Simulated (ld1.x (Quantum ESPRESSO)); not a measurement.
**Pseudopotential generation for N: ultrasoft, PBEsol**

Task: generate the file, and judge it by its errors in other configurations, its logarithmic derivatives, its ghosts and its cutoff.

Program: ld1.x (Quantum ESPRESSO) 7.5. Reference atom: PBEsol, scalar-relativistic, spherical and spin-unpolarised. All values are calculated.

### Step 1. Starting point

Typed settings, in words:

- element: nitrogen (N, Z = 7)
- type: ultrasoft
- frozen core: [He]
- valence charge: 5
- reference configuration: 2s2 2p3
- partial waves: 2s (bound): rcut 0.70, rcutus 0.95 bohr; 2s channel at 4 Ry: rcut 0.70, rcutus 0.95 bohr; 2p (bound): rcut 1.25, rcutus 1.65 bohr; 2p channel at 2.95 Ry: rcut 1.25, rcutus 1.65 bohr
- local potential: all-electron potential smoothed inside 0.85 bohr (lloc = -1)
- core correction: a·sin(br)/r model core, default radius (core density twice the valence density)
- augmentation charge: PSQ, radius 0.70 bohr

The nodes and maxima of the atom's own shells, from an earlier all-electron run, set the scale for the radii.

All-electron outer shells of the reference configuration (PBEsol, scalar-relativistic, ld1.x):

```csv
shell,level (eV),outermost node (bohr),outermost maximum (bohr)
1s,-383.09,–,0.15
2s,-18.46,0.32,1.02
2p,-7.04,–,0.98
```

### Step 2. Generating the potential

File N.in:

```
 &input
   title='N', zed=7., rel=1, dft='PBESOL', iswitch=3,
   config='[He] 2s2 2p3',
   nld=2, rlderiv=1.80, eminld=-3.0, emaxld=5.0, deld=0.02
 /
 &inputp
   pseudotype=3, tm=.true., lloc=-1, rcloc=0.85,
   nlcc=.true.,
   which_augfun='PSQ', rmatch_augfun=0.70,
   file_pseudopw='N.UPF', file_wfcaegen='ae.wfc', file_wfcncgen='nc.wfc', file_beta='beta', file_chi='chi', file_wfcusgen='us.wfc'
 /
4
2S  1  0   2.00   0.00  0.70  0.95  0.0
2S  1  0   0.00   4.00  0.70  0.95  0.0
2P  2  1   3.00   0.00  1.25  1.65  0.0
2P  2  1   0.00   2.95  1.25  1.65  0.0
 &test
   configts(1)='2s2 2p3'
 /
```

Started as:

```sh
$ ld1.x < N.in > N.out
```

Output in N.out (without the banner and most projector matrices):

```text
     Program LD1 v.7.5
     --------------------------- All-electron run ----------------------------

     N
     scalar relativistic calculation

     atomic number is  7.00
     dft =PBESOL   lsd =0 sic =0 latt =0  beta=0.20 tr2=1.0E-14
     Exchange-correlation= PBESOL
                           (   1   4  10   8   0   0   0)
     mesh =1085 r(mesh) =  99.89202 a.u. xmin = -7.00 dx = 0.01250
     1 Ry =  13.60569312 eV, c = 137.03599908

     n l     nl                  e(Ry)          e(Ha)          e(eV)
     1 0     1S 1( 2.00)       -28.1565       -14.0782      -383.0885
     2 0     2S 1( 2.00)        -1.3565        -0.6782       -18.4557
     2 1     2P 1( 3.00)        -0.5171        -0.2586        -7.0361

     final scf error:  9.3E-15 reached in  32 iterations

     Etot =    -108.483644 Ry,     -54.241822 Ha,   -1475.995173 eV

     Ekin =     108.209120 Ry,      54.104560 Ha,    1472.260086 eV
     Encl =    -255.679607 Ry,    -127.839804 Ha,   -3478.698271 eV
     Eh   =      51.672015 Ry,      25.836008 Ha,     703.033584 eV
     Exc  =     -12.685173 Ry,      -6.342587 Ha,    -172.590572 eV

     normalization and overlap integrals

     s(1S/1S) =  1.000000  <r> =   0.2302  <r2> =    0.0717  r(max) =   0.1483
     s(2S/2S) =  1.000000  <r> =   1.3234  <r2> =    2.1269  r(max) =   1.0167
     s(2P/2P) =  1.000000  <r> =   1.4836  <r2> =    2.9125  r(max) =   0.9793

     ------------------------ End of All-electron run ------------------------

     --------------------- Generating US pseudopotential ---------------------

      Generating local potential from pseudized AE potential:
      Matching radius rcloc =   0.8500

      Local pseudo, rcloc= 0.843 Estimated cut-off energy=    33.58 Ry

      Computing core charge for nlcc:

       r > 0.41 : true rho core
       r < 0.41 : rho core = a sin(br)/r    a=   7.81  b=   6.25

      Integrated core pseudo-charge :   0.74
      Wfc-us  2S rcutus= 0.955  Estimated cut-off energy=    48.02 Ry
      Wfc-us  2S rcutus= 0.955  Estimated cut-off energy=    59.08 Ry
      Wfc-us  2P rcutus= 1.655  Estimated cut-off energy=    28.53 Ry
      Wfc-us  2P rcutus= 1.655  Estimated cut-off energy=    58.12 Ry

     Q pseudized with Bessel functions
     Expected ecutrho=     706.6640 due to l1=  1   l2=  1

     ------------------- End of pseudopotential generation -------------------

     [... the all-electron block is printed once more ...]


     Computing logarithmic derivative in   1.79564
     Computing logarithmic derivative in   1.79564
     Computing the partial wave expansion
     R is outside the sphere for l=    0 j= 0.00
     R is outside the sphere for l=    0 j= 0.00
     R is outside the sphere for l=    1 j= 0.00
     R is outside the sphere for l=    1 j= 0.00

     ---------------------- Testing the pseudopotential ----------------------

     N
     scalar relativistic calculation

     atomic number is  7.00   valence charge is  5.00
     dft =PBESOL   lsd =0 sic =0 latt =0  beta=0.20 tr2=1.0E-14
     mesh =1085 r(mesh) =  99.89202 xmin = -7.00 dx = 0.01250

     n l     nl             e AE (Ry)        e PS (Ry)    De AE-PS (Ry)
     1 0     2S   1( 2.00)       -1.35647       -1.35649        0.00002
     2 1     2P   1( 3.00)       -0.51714       -0.51714        0.00000

     eps = 1.7E-17  iter =  4

     Etot =    -108.483644 Ry,     -54.241822 Ha,   -1475.995173 eV
     Etotps =   -20.744995 Ry,     -10.372498 Ha,    -282.250037 eV

     Ekin =       8.520359 Ry,       4.260179 Ha,     115.925387 eV
     Encl =     -45.062217 Ry,     -22.531108 Ha,    -613.102692 eV
     Ehrt =      16.302088 Ry,       8.151044 Ha,     221.801211 eV
     Ecxc =      -6.052444 Ry,      -3.026222 Ha,     -82.347693 eV
     (Ecc =      -1.411398 Ry,      -0.705699 Ha,     -19.203054 eV)
     Epseu=       5.547218 Ry,       2.773609 Ha,      75.473750 eV

     ---------------------- End of pseudopotential test ----------------------
```

Wall time 0.93 s (1 thread of Neoverse-V1, shared host). (Generation and the later configuration tests together.)

Partial waves on a coarse radial grid (AE all-electron, PS pseudo):

```tsv
r (bohr)	2p AE	2p PS
0.082	0.0517	0.0109
0.165	0.1611	0.0433
0.248	0.2848	0.0950
0.330	0.4009	0.1617
0.413	0.5036	0.2407
0.495	0.5878	0.3250
0.578	0.6558	0.4117
0.660	0.7065	0.4937
0.742	0.7423	0.5678
0.825	0.7653	0.6316
0.908	0.7771	0.6816
0.990	0.7797	0.7165
1.072	0.7749	0.7370
1.155	0.7641	0.7445
1.238	0.7487	0.7404
1.320	0.7301	0.7276
1.402	0.7089	0.7087
1.485	0.6855	0.6858
1.568	0.6609	0.6610
1.650	0.6359	0.6359
1.733	0.6101	0.6101
1.815	0.5845	0.5845
1.898	0.5588	0.5588
1.980	0.5337	0.5337
2.062	0.5090	0.5090
2.145	0.4847	0.4847
```

### Step 3. Configuration tests

File N.test.in:

```
 &input
   title='N', zed=7., rel=1, dft='PBESOL', iswitch=2,
   config='[He] 2s2 2p3'
 /
 &test
   file_pseudo='N.UPF', nconf=8,
   configts(1)='2s2 2p3',
   configts(2)='2s2 2p2',
   configts(3)='2s2 2p1',
   configts(4)='2s2 2p0',
   configts(5)='2s1 2p3',
   configts(6)='2s1 2p4',
   configts(7)='2s2 2p2.5',
   configts(8)='2s0 2p5'
 /
```

Started as:

```sh
$ ld1.x < N.test.in > N.test.out
```

N.test.out, the pseudopotential blocks:

```text
     ---------------------- Testing the pseudopotential ----------------------

     N
     scalar relativistic calculation

     atomic number is  7.00   valence charge is  5.00
     dft =PBESOL   lsd =0 sic =0 latt =0  beta=0.20 tr2=1.0E-14
     mesh =1085 r(mesh) =  99.89202 xmin = -7.00 dx = 0.01250

     n l     nl             e AE (Ry)        e PS (Ry)    De AE-PS (Ry)
     1 0     2S   1( 2.00)       -1.35647       -1.35649        0.00002
     2 1     2P   1( 3.00)       -0.51714       -0.51714        0.00000

     eps = 8.5E-18  iter =  4

     Etot =    -108.483644 Ry,     -54.241822 Ha,   -1475.995173 eV
     Etotps =   -20.744995 Ry,     -10.372498 Ha,    -282.250037 eV

     Ekin =       8.520359 Ry,       4.260179 Ha,     115.925387 eV
     Encl =     -45.062217 Ry,     -22.531108 Ha,    -613.102692 eV
     Ehrt =      16.302088 Ry,       8.151044 Ha,     221.801211 eV
     Ecxc =      -6.052444 Ry,      -3.026222 Ha,     -82.347693 eV
     (Ecc =      -1.411398 Ry,      -0.705699 Ha,     -19.203054 eV)
     Epseu=       5.547218 Ry,       2.773609 Ha,      75.473750 eV

     ---------------------- End of pseudopotential test ----------------------

     ---------------------- Testing the pseudopotential ----------------------

     N
     [...]
     n l     nl             e AE (Ry)        e PS (Ry)    De AE-PS (Ry)
     1 0     2S   1( 2.00)       -2.37440       -2.36662       -0.00777  !
     2 1     2P   1( 2.00)       -1.51394       -1.50698       -0.00697  !

     eps = 9.9E-17  iter =  9

     Etot =    -107.489880 Ry,     -53.744940 Ha,   -1462.474315 eV
     Etotps =   -19.754903 Ry,      -9.877452 Ha,    -268.779150 eV
     dEtot_ae =       0.993765 Ry
     dEtot_ps =       0.990092 Ry,   Delta E=       0.003673 Ry

     [...]
     ---------------------- End of pseudopotential test ----------------------

     ---------------------- Testing the pseudopotential ----------------------

     N
     [...]
     n l     nl             e AE (Ry)        e PS (Ry)    De AE-PS (Ry)
     1 0     2S   1( 2.00)       -3.59861       -3.58907       -0.00955  !
     2 1     2P   1( 1.00)       -2.74620       -2.74476       -0.00143

     eps = 3.6E-15  iter =  7

     Etot =    -105.377725 Ry,     -52.688863 Ha,   -1433.736992 eV
     Etotps =   -17.648634 Ry,      -8.824317 Ha,    -240.121903 eV
     dEtot_ae =       3.105919 Ry
     dEtot_ps =       3.096361 Ry,   Delta E=       0.009558 Ry

     [...]
     ---------------------- End of pseudopotential test ----------------------

     ---------------------- Testing the pseudopotential ----------------------

     N
     [...]
     n l     nl             e AE (Ry)        e PS (Ry)    De AE-PS (Ry)
     1 0     2S   1( 2.00)       -4.98722       -4.98706       -0.00016
     2 1     2P   1( 0.00)       -4.17580       -4.20078        0.02497  !

     eps = 6.5E-16  iter =  9

     Etot =    -101.931767 Ry,     -50.965884 Ha,   -1386.852346 eV
     Etotps =   -14.192228 Ry,      -7.096114 Ha,    -193.095101 eV
     dEtot_ae =       6.551877 Ry
     dEtot_ps =       6.552767 Ry,   Delta E=      -0.000890 Ry

     [...]
     ---------------------- End of pseudopotential test ----------------------

     ---------------------- Testing the pseudopotential ----------------------

     N
     [...]
     n l     nl             e AE (Ry)        e PS (Ry)    De AE-PS (Ry)
     1 0     2S   1( 1.00)       -2.38344       -2.37274       -0.01070  !
     2 1     2P   1( 3.00)       -1.52190       -1.51260       -0.00930  !

     eps = 9.3E-15  iter =  9

     Etot =    -106.628866 Ry,     -53.314433 Ha,   -1450.759623 eV
     Etotps =   -18.894983 Ry,      -9.447491 Ha,    -257.079334 eV
     dEtot_ae =       1.854779 Ry
     dEtot_ps =       1.850013 Ry,   Delta E=       0.004766 Ry

     [...]
     ---------------------- End of pseudopotential test ----------------------

     ---------------------- Testing the pseudopotential ----------------------

     N
     [...]
     n l     nl             e AE (Ry)        e PS (Ry)    De AE-PS (Ry)
     1 0     2S   1( 1.00)       -1.38978       -1.38903       -0.00075
     2 1     2P   1( 4.00)       -0.54835       -0.54870        0.00035

     eps = 7.0E-15  iter =  9

     Etot =    -107.643238 Ry,     -53.821619 Ha,   -1464.560865 eV
     Etotps =   -19.905132 Ry,      -9.952566 Ha,    -270.823124 eV
     dEtot_ae =       0.840406 Ry
     dEtot_ps =       0.839863 Ry,   Delta E=       0.000543 Ry

     [...]
     ---------------------- End of pseudopotential test ----------------------

     ---------------------- Testing the pseudopotential ----------------------

     N
     [...]
     n l     nl             e AE (Ry)        e PS (Ry)    De AE-PS (Ry)
     1 0     2S   1( 2.00)       -1.83603       -1.83223       -0.00380
     2 1     2P   1( 2.50)       -0.98296       -0.97915       -0.00381

     eps = 4.1E-16  iter = 12

     Etot =    -108.111540 Ry,     -54.055770 Ha,   -1470.932442 eV
     Etotps =   -20.373803 Ry,     -10.186902 Ha,    -277.199717 eV
     dEtot_ae =       0.372104 Ry
     dEtot_ps =       0.371192 Ry,   Delta E=       0.000912 Ry

     [...]
     ---------------------- End of pseudopotential test ----------------------

     ---------------------- Testing the pseudopotential ----------------------

     N
     [...]
     n l     nl             e AE (Ry)        e PS (Ry)    De AE-PS (Ry)
     1 0     2S   1( 0.00)       -1.42028       -1.41877       -0.00150
     2 1     2P   1( 5.00)       -0.57697       -0.57771        0.00073

     eps = 7.8E-15  iter =  9

     Etot =    -106.800849 Ry,     -53.400424 Ha,   -1453.099576 eV
     Etotps =   -19.064415 Ry,      -9.532207 Ha,    -259.384575 eV
     dEtot_ae =       1.682795 Ry
     dEtot_ps =       1.680580 Ry,   Delta E=       0.002215 Ry

     [...]
     ---------------------- End of pseudopotential test ----------------------
```

Excitation and ionisation energies from 2s2 2p3, with the error of the potential.

```csv
valence configuration,charge,ΔE all-electron (eV),error AE − PS (meV)
2s2 2p2,+1,13.521,+50
2s2 2p1,+2,42.258,+130
2s2 2p0,+3,89.143,-12
2s1 2p3,+1,25.236,+65
2s1 2p4,0,11.434,+7.4
2s2 2p2.5,+0.5,5.063,+12
2s0 2p5,0,22.896,+30
```

### Step 4. Logarithmic derivatives

Taken from the files of the generation run. The phase is arctan(r·u′/u) with u = r·R, unwrapped, with energies in Ry. A pole is an energy at which the radial function vanishes at the test radius. The pseudo phase is shifted by a multiple of π to meet the all-electron one at the reference energy. Levels narrower than the energy grid can be missing from the poles. Left out: p, where the overlap operator is not positive , so their phases aren't trusted. The last column is the largest difference on the grid between −1 and +1 Ry.

| channel | radius (bohr) | reference (Ry) | poles AE | poles PS | window around the reference with phases within 0.05 rad (Ry) | largest difference near zero (rad) |
| --- | --- | --- | --- | --- | --- | --- |
| s | 1.80 | -1.36 | -0.13 | -0.13 | the whole range | 0.000 |

Phases (rad) along the scan:

```tsv
E (Ry)	s AE	s PS
-3.00	1.047	1.047
-2.52	0.864	0.864
-2.04	0.391	0.391
-1.56	-0.635	-0.635
-1.08	-1.234	-1.234
-0.60	-1.459	-1.459
-0.12	-1.573	-1.573
0.36	-1.646	-1.646
0.84	-1.703	-1.703
1.32	-1.753	-1.753
1.80	-1.803	-1.802
2.28	-1.857	-1.857
2.76	-1.923	-1.923
3.24	-2.010	-2.010
3.72	-2.136	-2.136
4.20	-2.335	-2.335
4.68	-2.672	-2.672
```

### Step 5. Plane-wave convergence, by spherical Bessel functions

A separate test, outside the generator: the pseudo-atom's Hamiltonian at the reference potential is diagonalised in spherical Bessel functions j_l(qr) that vanish at 20 bohr, with q² up to the cutoff.

No cutoffs are read. The overlap operator is not positive in p (lowest eigenvalue -0.716), so the test is not defined there. The ghost test is not conclusive.

### Step 6. Summary of results

| quantity | value |
| --- | --- |
| cutoffs | not determined |
| bound ghosts | not determined |
| largest test error (AE − PS) | +130 meV, for 2s2 2p1 |
| largest phase difference near zero energy, channels read | 0.000 rad |
| lowest eigenvalue of the overlap (Bessel basis) | -0.716 (p) |
| density cutoff estimated by the generator | 707 Ry |

The overlap operator is not positive definite in p, so a plane-wave run would break down once the basis is large enough. By total energies transferability is poor: the largest error is 130 meV on 42.3 eV, for 2s2 2p1. No cutoffs are read. Ghosts could not be judged. Near zero energy the phases of the channels with partial waves that could be evaluated agree within 0.001 rad.
